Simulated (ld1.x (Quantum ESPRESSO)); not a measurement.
**A PAW potential for Ra, from input to tests**

Task: generate the file, and judge it by its errors in other configurations, its logarithmic derivatives, its ghosts and its cutoff.

Program: ld1.x (Quantum ESPRESSO) 7.5. Reference atom: PBEsol, scalar-relativistic, spherical and spin-unpolarised. All values are calculated.

**1. The design**

The settings as typed:

```
element                 : radium (Ra, Z = 88)
type                    : PAW
frozen core             : [Xe] 4f14 5d10
valence charge          : 10
reference configuration : 6s2 6p6 6d1 7s1 7p0
partial waves           : 6s (bound): rcut 2.55, rcutus 3.05 bohr; 7s (bound): rcut 2.55, rcutus 3.05 bohr; 6p (bound): rcut 3.65, rcutus 4.60 bohr; 7p (bound, empty): rcut 3.65, rcutus 4.60 bohr; 6d (bound): rcut 2.60, rcutus 3.30 bohr; 6d channel at 4.15 Ry: rcut 2.60, rcutus 3.30 bohr
local potential         : all-electron potential smoothed inside 2.70 bohr (lloc = -1)
core correction         : a·sin(br)/r model core inside 2.25 bohr
augmentation charge     : PSQ, inside the norm-conserving radii
```

**2. The generation run**

File Ra.in:

```
 &input
   title='Ra', zed=88., rel=1, dft='PBESOL', iswitch=3,
   config='[Rn] 6d1 7s1 7p0',
   nld=3, rlderiv=5.00, eminld=-5.0, emaxld=5.0, deld=0.02
 /
 &inputp
   pseudotype=3, lpaw=.true., tm=.true., lloc=-1, rcloc=2.70,
   nlcc=.true., rcore=2.25,
   which_augfun='PSQ', rmatch_augfun_nc=.true.,
   file_pseudopw='Ra.UPF', file_wfcaegen='ae.wfc', file_wfcncgen='nc.wfc', file_beta='beta', file_chi='chi', file_wfcusgen='us.wfc'
 /
6
6S  1  0   2.00   0.00  2.55  3.05  0.0
7S  2  0   1.00   0.00  2.55  3.05  0.0
6P  2  1   6.00   0.00  3.65  4.60  0.0
7P  3  1   0.00   0.00  3.65  4.60  0.0
6D  3  2   1.00   0.00  2.60  3.30  0.0
6D  3  2   0.00   4.15  2.60  3.30  0.0
 &test
   configts(1)='6s2 6p6 6d1 7s1 7p0'
 /
```

Command:

```
$ ld1.x < Ra.in > Ra.out
```

The output, Ra.out (without the banner and most projector matrices):

```text
     Program LD1 v.7.5
     --------------------------- All-electron run ----------------------------

     Ra
     scalar relativistic calculation

     atomic number is 88.00
     dft =PBESOL   lsd =0 sic =0 latt =0  beta=0.20 tr2=1.0E-14
     Exchange-correlation= PBESOL
                           (   1   4  10   8   0   0   0)
     mesh =1287 r(mesh) =  99.25211 a.u. xmin = -7.00 dx = 0.01250
     1 Ry =  13.60569312 eV, c = 137.03599908

     n l     nl                  e(Ry)          e(Ha)          e(eV)
     1 0     1S 1( 2.00)     -7659.2435     -3829.6218   -104209.3172
     2 0     2S 1( 2.00)     -1407.5800      -703.7900    -19151.1012
     2 1     2P 1( 6.00)     -1185.5543      -592.7771    -16130.2877
     3 0     3S 1( 2.00)      -349.1171      -174.5586     -4749.9804
     3 1     3P 1( 6.00)      -286.7788      -143.3894     -3901.8247
     4 0     4S 1( 2.00)       -85.5986       -42.7993     -1164.6280
     4 1     4P 1( 6.00)       -65.2109       -32.6054      -887.2394
     3 2     3D 1(10.00)      -229.1007      -114.5504     -3117.0741
     5 0     5S 1( 2.00)       -17.7854        -8.8927      -241.9834
     5 1     5P 1( 6.00)       -11.6940        -5.8470      -159.1044
     4 2     4D 1(10.00)       -43.4853       -21.7427      -591.6483
     6 0     6S 1( 2.00)        -2.5394        -1.2697       -34.5502
     5 2     5D 1(10.00)        -5.0505        -2.5252       -68.7152
     4 3     4F 1(14.00)       -19.9980        -9.9990      -272.0861
     6 1     6P 1( 6.00)        -1.1898        -0.5949       -16.1878
     6 2     6D 1( 1.00)        -0.0831        -0.0416        -1.1312
     7 0     7S 1( 1.00)        -0.2306        -0.1153        -3.1380
     7 1     7P 1( 0.00)        -0.0702        -0.0351        -0.9545

     final scf error:  2.6E-15 reached in  26 iterations

     Etot =  -49935.865551 Ry,  -24967.932775 Ha, -679412.062512 eV

     Ekin =   57773.809901 Ry,   28886.904951 Ha,  786052.728064 eV
     Encl = -125655.702688 Ry,  -62827.851344 Ha,-1709632.929930 eV
     Eh   =   18806.062975 Ry,    9403.031487 Ha,  255869.521686 eV
     Exc  =    -860.035739 Ry,    -430.017869 Ha,  -11701.382333 eV

     normalization and overlap integrals

     s(1S/1S) =  1.000000  <r> =   0.0146  <r2> =    0.0003  r(max) =   0.0087
     s(2S/2S) =  1.000000  <r> =   0.0612  <r2> =    0.0044  r(max) =   0.0516
     s(2P/2P) =  1.000000  <r> =   0.0564  <r2> =    0.0039  r(max) =   0.0438
     s(3S/3S) =  1.000000  <r> =   0.1578  <r2> =    0.0285  r(max) =   0.1455
     s(3P/3P) =  1.000000  <r> =   0.1611  <r2> =    0.0301  r(max) =   0.1474
     s(4S/4S) =  1.000000  <r> =   0.3439  <r2> =    0.1334  r(max) =   0.3239
     s(4P/4P) =  1.000000  <r> =   0.3688  <r2> =    0.1544  r(max) =   0.3448
     s(3D/3D) =  1.000000  <r> =   0.1463  <r2> =    0.0250  r(max) =   0.1207
     s(5S/5S) =  1.000000  <r> =   0.7313  <r2> =    0.5978  r(max) =   0.6857
     s(5P/5P) =  1.000000  <r> =   0.8255  <r2> =    0.7653  r(max) =   0.7673
     s(4D/4D) =  1.000000  <r> =   0.3843  <r2> =    0.1701  r(max) =   0.3491
     s(6S/6S) =  1.000000  <r> =   1.6746  <r2> =    3.1384  r(max) =   1.5071
     s(5D/5D) =  1.000000  <r> =   0.9959  <r2> =    1.1301  r(max) =   0.8804
     s(4F/4F) =  1.000000  <r> =   0.3877  <r2> =    0.1772  r(max) =   0.3081
     s(6P/6P) =  1.000000  <r> =   2.1024  <r2> =    4.9962  r(max) =   1.8407
     s(6D/6D) =  1.000000  <r> =   4.4828  <r2> =   24.7343  r(max) =   3.0730
     s(7S/7S) =  1.000000  <r> =   4.8035  <r2> =   26.1312  r(max) =   4.0966
     s(7P/7P) =  1.000000  <r> =   7.1566  <r2> =   58.7519  r(max) =   5.8865

     ------------------------ End of All-electron run ------------------------

     --------------------- Generating PAW atomic setup --------------------

      Generating local potential from pseudized AE potential:
      Matching radius rcloc =   2.7000

      Local pseudo, rcloc= 2.712 Estimated cut-off energy=     3.42 Ry

      Computing core charge for nlcc:

       r > 2.28 : true rho core
       r < 2.28 : rho core = a sin(br)/r    a=   0.26  b=   1.26

      Integrated core pseudo-charge :   0.53
      Wfc-us  6S rcutus= 3.073  Estimated cut-off energy=     6.10 Ry
      Wfc-us  7S rcutus= 3.073  Estimated cut-off energy=    12.38 Ry
      Wfc-us  6P rcutus= 4.584  Estimated cut-off energy=     4.31 Ry
      Wfc-us  7P rcutus= 4.584  Estimated cut-off energy=     8.04 Ry
      Wfc-us  6D rcutus= 3.312  Estimated cut-off energy=    10.16 Ry
      Wfc-us  6D rcutus= 3.312  Estimated cut-off energy=    11.64 Ry

     Required augmentation: PSQ   radius:    4.600000
      Problem with multipole  3  1:  6  2 l3=  3      0.0000100

     Q pseudized with Bessel functions
     Expected ecutrho=      65.6419 due to l1=  1   l2=  2

     Estimated PAW energy = -898.097155 Ryd

     The PAW screened D coefficients
     2.02469     2.31071     0.00000     0.00000     0.00000     0.00000
     2.31071     1.57144     0.00000     0.00000     0.00000     0.00000
     0.00000     0.00000    -0.85228     0.56268     0.00000     0.00000
     0.00000     0.00000     0.56268     1.02009     0.00000     0.00000
     0.00000     0.00000     0.00000     0.00000     0.10076     0.07152
     0.00000     0.00000     0.00000     0.00000     0.07152     0.43583

     The PAW descreened D coefficients (US)
     1.25310     0.42311     0.00000     0.00000     0.00000     0.00000
     0.42311     0.47027     0.00000     0.00000     0.00000     0.00000
     0.00000     0.00000     2.58835     0.27834     0.00000     0.00000
     0.00000     0.00000     0.27834    -2.68036     0.00000     0.00000
     0.00000     0.00000     0.00000     0.00000     0.11584     0.17091
     0.00000     0.00000     0.00000     0.00000     0.17091     1.01387

     ------------------- End of pseudopotential generation -------------------

     [... the all-electron block is printed once more ...]


     Computing logarithmic derivative in   4.97255
     Message from routine run_pseudo:
     Warning: convergence not achieved
     Computing logarithmic derivative in   4.97255
     Computing the partial wave expansion
     R is outside the sphere for l=    0 j= 0.00
     R is outside the sphere for l=    0 j= 0.00
     R is outside the sphere for l=    1 j= 0.00
     R is outside the sphere for l=    1 j= 0.00
     R is outside the sphere for l=    2 j= 0.00
     R is outside the sphere for l=    2 j= 0.00

     ---------------------- Testing the pseudopotential ----------------------

     Ra
     scalar relativistic calculation

     atomic number is 88.00   valence charge is 10.00
     dft = SLA  PW   PSX  PSC   lsd =0 sic =0 latt =0  beta=0.20 tr2=1.0E-14
     mesh =1287 r(mesh) =  99.25211 xmin = -7.00 dx = 0.01250

     n l     nl             e AE (Ry)        e PS (Ry)    De AE-PS (Ry)
     1 0     6S   1( 2.00)       -2.53939       -2.53937       -0.00002
     2 1     6P   1( 6.00)       -1.18978       -1.18977       -0.00001
     3 2     6D   1( 1.00)       -0.08314       -0.08314       -0.00000
     2 0     7S   1( 1.00)       -0.23064       -0.23064       -0.00000
     3 1     7P   1( 0.00)       -0.07016       -0.07016        0.00000

     eps = 1.4E-13  iter =201

     Etot =  -49935.865551 Ry,  -24967.932775 Ha, -679412.062512 eV
     Etotps =  -898.097154 Ry,    -449.048577 Ha,  -12219.234273 eV

     Ekin =     103.183406 Ry,      51.591703 Ha,    1403.881760 eV
     Encl =    -178.901632 Ry,     -89.450816 Ha,   -2434.080699 eV
     Ehrt =      37.656882 Ry,      18.828441 Ha,     512.347986 eV
     Ecxc =    -860.035811 Ry,    -430.017906 Ha,  -11701.383321 eV
     (Ecc =      -0.218517 Ry,      -0.109258 Ha,      -2.973070 eV)

     ---------------------- End of pseudopotential test ----------------------
```

Run time: 4.8 s. Hardware: 1 thread, shared host. (Generation and the later configuration tests together.)

Partial waves on a coarse radial grid (AE all-electron, PS pseudo):

```
r (bohr)    7p AE    7p PS    6s AE   6s PS
   0.230   0.0480   0.0312   0.2820  0.2547
   0.460  -0.0309   0.1192  -0.2901  0.4875
   0.690  -0.0997   0.2491  -0.4121  0.6791
   0.920  -0.0193   0.3985   0.1726  0.8156
   1.150   0.0852   0.5423   0.6741  0.8898
   1.380   0.1526   0.6566   0.9009  0.9019
   1.610   0.1743   0.7226   0.9191  0.8591
   1.840   0.1599   0.7303   0.8258  0.7740
   2.070   0.1216   0.6787   0.6896  0.6624
   2.300   0.0699   0.5763   0.5497  0.5407
   2.530   0.0122   0.4378   0.4247  0.4235
   2.760  -0.0464   0.2819   0.3209  0.3211
   2.990  -0.1029   0.1269   0.2386  0.2386
   3.220  -0.1554  -0.0123   0.1753  0.1753
   3.450  -0.2032  -0.1262   0.1276  0.1276
   3.680  -0.2458  -0.2120   0.0923  0.0923
   3.910  -0.2832  -0.2724   0.0664  0.0664
   4.140  -0.3156  -0.3137   0.0476  0.0476
   4.370  -0.3431  -0.3430   0.0340  0.0340
   4.600  -0.3658  -0.3658   0.0242  0.0242
   4.830  -0.3842  -0.3842   0.0172  0.0172
   5.060  -0.3984  -0.3984   0.0122  0.0122
   5.290  -0.4086  -0.4086   0.0087  0.0087
   5.520  -0.4154  -0.4154   0.0061  0.0061
   5.750  -0.4189  -0.4189   0.0043  0.0043
   5.980  -0.4195  -0.4195   0.0030  0.0030
```

**3. Testing the new file in other configurations**

File Ra.test.in:

```
 &input
   title='Ra', zed=88., rel=1, dft='PBESOL', iswitch=2,
   config='[Rn] 6d1 7s1 7p0'
 /
 &test
   file_pseudo='Ra.UPF', nconf=8,
   configts(1)='6s2 6p6 6d1 7s1 7p0',
   configts(2)='6s2 6p6 6d0 7s2 7p0',
   configts(3)='6s2 6p6 6d0 7s1 7p0',
   configts(4)='6s2 6p6 6d0 7s0 7p0',
   configts(5)='6s2 6p6 6d0 7s0 7p1',
   configts(6)='6s1 6p6 6d0 7s2 7p0',
   configts(7)='6s2 6p6 6d0.5 7s1.5 7p0',
   configts(8)='6s2 6p6 6d1 7s0 7p0'
 /
```

Command:

```
$ ld1.x < Ra.test.in > Ra.test.out
```

Ra.test.out, the pseudopotential blocks, each with the warnings that came before it:

```text
     ---------------------- Testing the pseudopotential ----------------------

     Ra
     scalar relativistic calculation

     atomic number is 88.00   valence charge is 10.00
     dft =SLA  PW   PSX  PSC   lsd =0 sic =0 latt =0  beta=0.20 tr2=1.0E-14
     mesh =1287 r(mesh) =  99.25211 xmin = -7.00 dx = 0.01250

     n l     nl             e AE (Ry)        e PS (Ry)    De AE-PS (Ry)
     1 0     6S   1( 2.00)       -2.53939       -2.53937       -0.00002
     2 1     6P   1( 6.00)       -1.18978       -1.18977       -0.00001
     3 2     6D   1( 1.00)       -0.08314       -0.08314       -0.00000
     2 0     7S   1( 1.00)       -0.23064       -0.23064       -0.00000
     3 1     7P   1( 0.00)       -0.07016       -0.07016        0.00000

     eps = 8.5E-15  iter = 57

     Etot =  -49935.865549 Ry,  -24967.932775 Ha, -679412.062493 eV
     Etotps =  -898.097154 Ry,    -449.048577 Ha,  -12219.234269 eV

     Ekin =     103.183405 Ry,      51.591703 Ha,    1403.881749 eV
     Encl =    -178.901630 Ry,     -89.450815 Ha,   -2434.080683 eV
     Ehrt =      37.656882 Ry,      18.828441 Ha,     512.347984 eV
     Ecxc =    -860.035811 Ry,    -430.017906 Ha,  -11701.383320 eV
     (Ecc =      -0.218517 Ry,      -0.109258 Ha,      -2.973070 eV)

     ---------------------- End of pseudopotential test ----------------------

     Warning: convergence not achieved
     Warning: n=2, l=1 expected 0 nodes, found 1
     ---------------------- Testing the pseudopotential ----------------------

     Ra
     scalar relativistic calculation

     atomic number is 88.00   valence charge is 10.00
     dft =SLA  PW   PSX  PSC   lsd =0 sic =0 latt =0  beta=0.20 tr2=1.0E-14
     mesh =1287 r(mesh) =  99.25211 xmin = -7.00 dx = 0.01250

     n l     nl             e AE (Ry)        e PS (Ry)    De AE-PS (Ry)
     1 0     6S   1( 2.00)       -2.57456       -2.59670        0.02214  !
     2 1     6P   1( 6.00)       -1.22035       -1.23479        0.01444  !
     3 2     6D   1( 0.00)       -0.09752       -0.10005        0.00253
     2 0     7S   1( 2.00)       -0.24305       -0.24485        0.00180
     3 1     7P   1( 0.00)       -0.07270       -0.07277        0.00006

     eps = 6.7E-12  iter =201

     Etot =  -49936.012039 Ry,  -24968.006020 Ha, -679414.055595 eV
     Etotps =  -898.243461 Ry,    -449.121730 Ha,  -12221.224879 eV
     dEtot_ae =      -0.146490 Ry
     dEtot_ps =      -0.146307 Ry,   Delta E=      -0.000183 Ry

     Ekin =     101.931503 Ry,      50.965751 Ha,    1386.848746 eV
     Encl =    -177.488702 Ry,     -88.744351 Ha,   -2414.856806 eV
     Ehrt =      37.218551 Ry,      18.609276 Ha,     506.384184 eV
     Ecxc =    -859.904813 Ry,    -429.952407 Ha,  -11699.601003 eV
     (Ecc =      -0.218517 Ry,      -0.109258 Ha,      -2.973070 eV)

     ---------------------- End of pseudopotential test ----------------------

     ---------------------- Testing the pseudopotential ----------------------

     Ra
     scalar relativistic calculation

     atomic number is 88.00   valence charge is 10.00
     dft =SLA  PW   PSX  PSC   lsd =0 sic =0 latt =0  beta=0.20 tr2=1.0E-14
     mesh =1287 r(mesh) =  99.25211 xmin = -7.00 dx = 0.01250

     n l     nl             e AE (Ry)        e PS (Ry)    De AE-PS (Ry)
     1 0     6S   1( 2.00)       -2.99339       -3.04585        0.05246  !
     2 1     6P   1( 6.00)       -1.63446       -1.67090        0.03644  !
     3 2     6D   1( 0.00)       -0.45083       -0.46571        0.01488  !
     2 0     7S   1( 1.00)       -0.56687       -0.57429        0.00742  !
     3 1     7P   1( 0.00)       -0.33915       -0.35202        0.01287  !

     eps = 4.7E-15  iter = 77

     Etot =  -49935.609922 Ry,  -24967.804961 Ha, -679408.584502 eV
     Etotps =  -897.837225 Ry,    -448.918612 Ha,  -12215.697752 eV
     dEtot_ae =       0.255628 Ry
     dEtot_ps =       0.259929 Ry,   Delta E=      -0.004302 Ry

     Ekin =      99.856099 Ry,      49.928049 Ha,    1358.611438 eV
     Encl =    -171.285888 Ry,     -85.642944 Ha,   -2330.463230 eV
     Ehrt =      33.120143 Ry,      16.560071 Ha,     450.622497 eV
     Ecxc =    -859.527578 Ry,    -429.763789 Ha,  -11694.468456 eV
     (Ecc =      -0.218517 Ry,      -0.109258 Ha,      -2.973070 eV)

     ---------------------- End of pseudopotential test ----------------------

     BEWARE! Errors in PS-KS equations
     Warning: n=1, l=0 expected 0 nodes, found 1
     Warning: n=2, l=0 expected 1 nodes, found 2
     Warning: n=3, l=1 expected 1 nodes, found 4
     ---------------------- Testing the pseudopotential ----------------------

     Ra
     scalar relativistic calculation

     atomic number is 88.00   valence charge is 10.00
     dft =SLA  PW   PSX  PSC   lsd =0 sic =0 latt =0  beta=0.20 tr2=1.0E-14
     mesh =1287 r(mesh) =  99.25211 xmin = -7.00 dx = 0.01250

     n l     nl             e AE (Ry)        e PS (Ry)    De AE-PS (Ry)
     1 0     6S   1( 2.00)       -3.47846       -5.32693        1.84847  !
     2 1     6P   1( 6.00)       -2.10940       -2.21706        0.10766  !
     3 2     6D   1( 0.00)       -0.85377       -0.85377        0.00000
     2 0     7S   1( 0.00)       -0.91661       -0.91661        0.00000
     3 1     7P   1( 0.00)       -0.62460       -0.62460        0.00000

     eps = 6.7E-18  iter = 26

     Etot =  -49934.869403 Ry,  -24967.434702 Ha, -679398.509240 eV
     Etotps =  -873.372920 Ry,    -436.686460 Ha,  -11882.843937 eV
     dEtot_ae =       0.996146 Ry
     dEtot_ps =      24.724233 Ry,   Delta E=     -23.728088 Ry

     Ekin =     -23.956223 Ry,     -11.978111 Ha,    -325.941017 eV
     Encl =       0.000000 Ry,       0.000000 Ha,       0.000000 eV
     Ehrt =       0.000000 Ry,       0.000000 Ha,       0.000000 eV
     Ecxc =    -849.416697 Ry,    -424.708349 Ha,  -11556.902919 eV
     (Ecc =      -0.218517 Ry,      -0.109258 Ha,      -2.973070 eV)

     ---------------------- End of pseudopotential test ----------------------
```

5 tests gave no usable energy difference (6s2 6p6 6d0 7s0 7p0; 6s2 6p6 6d0 7s0 7p1; 6s1 6p6 6d0 7s2 7p0; 6s2 6p6 6d0.5 7s1.5 7p0; others); the test run stopped with "negative rho".

Excitation and ionisation energies from 6s2 6p6 6d1 7s1 7p0, with the error of the potential. A star marks tests that logged a warning.

```tsv
valence configuration	charge	ΔE all-electron (eV)	error AE − PS (meV)
6s2 6p6 6d0 7s2 7p0 *	0	-1.993	-2.5
6s2 6p6 6d0 7s1 7p0	+1	3.478	-59
```

**4. Does it scatter like the atom?**

Taken from the files of the generation run. The phase is arctan(r·u′/u) with u = r·R, unwrapped, with energies in Ry. A pole is an energy at which the radial function vanishes at the test radius. The pseudo phase is shifted by a multiple of π to meet the all-electron one at the reference energy. Levels narrower than the energy grid can be missing from the poles. Left out: p, where the overlap operator is not positive , so their phases aren't trusted. The last column is the largest difference on the grid between −1 and +1 Ry.

```tsv
channel	radius (bohr)	reference (Ry)	poles AE	poles PS	window around the reference with phases within 0.05 rad (Ry)	largest difference near zero (rad)
s	4.97	-0.23	-2.52, 0.23, 2.71	-2.52, 0.23, 2.74	-2.5 to 1.3	0.004
d	4.97	-0.08	0.14, 1.98, 4.99	0.14, 1.96, 4.97	below 0.8	0.077
```

Phases (rad) along the scan:

| E (Ry) | d AE | d PS | s AE | s PS |
| --- | --- | --- | --- | --- |
| -5.00 | 1.480 | 1.480 | 1.478 | 1.478 |
| -4.48 | 1.475 | 1.475 | 1.472 | 1.472 |
| -3.96 | 1.469 | 1.469 | 1.465 | 1.465 |
| -3.44 | 1.461 | 1.461 | 1.456 | 1.456 |
| -2.92 | 1.451 | 1.451 | 1.445 | 1.445 |
| -2.40 | 1.439 | 1.438 | -1.711 | -1.711 |
| -1.88 | 1.420 | 1.420 | -1.735 | -1.735 |
| -1.36 | 1.392 | 1.392 | -1.775 | -1.775 |
| -0.84 | 1.335 | 1.335 | -1.875 | -1.875 |
| -0.32 | 1.080 | 1.080 | -2.968 | -2.968 |
| 0.20 | -1.630 | -1.631 | -4.697 | -4.697 |
| 0.72 | -2.164 | -2.189 | -4.899 | -4.898 |
| 1.24 | -4.430 | -4.447 | -5.744 | -5.710 |
| 1.76 | -4.668 | -4.674 | -7.628 | -7.621 |
| 2.28 | -4.763 | -4.768 | -7.795 | -7.791 |
| 2.80 | -4.885 | -4.894 | -7.865 | -7.860 |
| 3.32 | -5.979 | -6.083 | -7.926 | -7.917 |
| 3.84 | -7.668 | -7.669 | -8.035 | -8.005 |
| 4.36 | -7.792 | -7.792 | -9.048 | -8.433 |
| 4.88 | -7.845 | -7.846 | -10.791 | -10.690 |

**5. Plane-wave convergence, by spherical Bessel functions**

This step uses the generator's waves and projectors in a separate script. Basis: spherical Bessel functions vanishing at 20 bohr, q² up to the cutoff; potential fixed at the reference.

No cutoffs are read. The overlap operator is not positive in p (lowest eigenvalue -0.695), so the test is not defined there. The ghost test is not conclusive.

**6. Results**

| quantity | value |
| --- | --- |
| cutoffs | not determined |
| bound ghosts | not determined |
| largest test error (AE − PS) | -59 meV, for 6s2 6p6 6d0 7s1 7p0 (5 tests unsolved) |
| largest phase difference near zero energy, channels read | 0.077 rad |
| lowest eigenvalue of the overlap (Bessel basis) | -0.695 (p) |
| density cutoff estimated by the generator | 66 Ry |

What this shows: The overlap operator is not positive definite in p, so a plane-wave run would break down once the basis is large enough. The worst unpolarised test, 6s2 6p6 6d0 7s1 7p0, is off by 59 meV on 3.5 eV; by total energies transferability rates as fair where solved. The test run broke off, so later configurations gave nothing; the verdict rests on few tests. No cutoffs are read. Ghosts could not be judged. Of the channels read, d scatters worst near zero energy, by up to 0.08 rad. All of this concerns the isolated atom, not yet a solid.
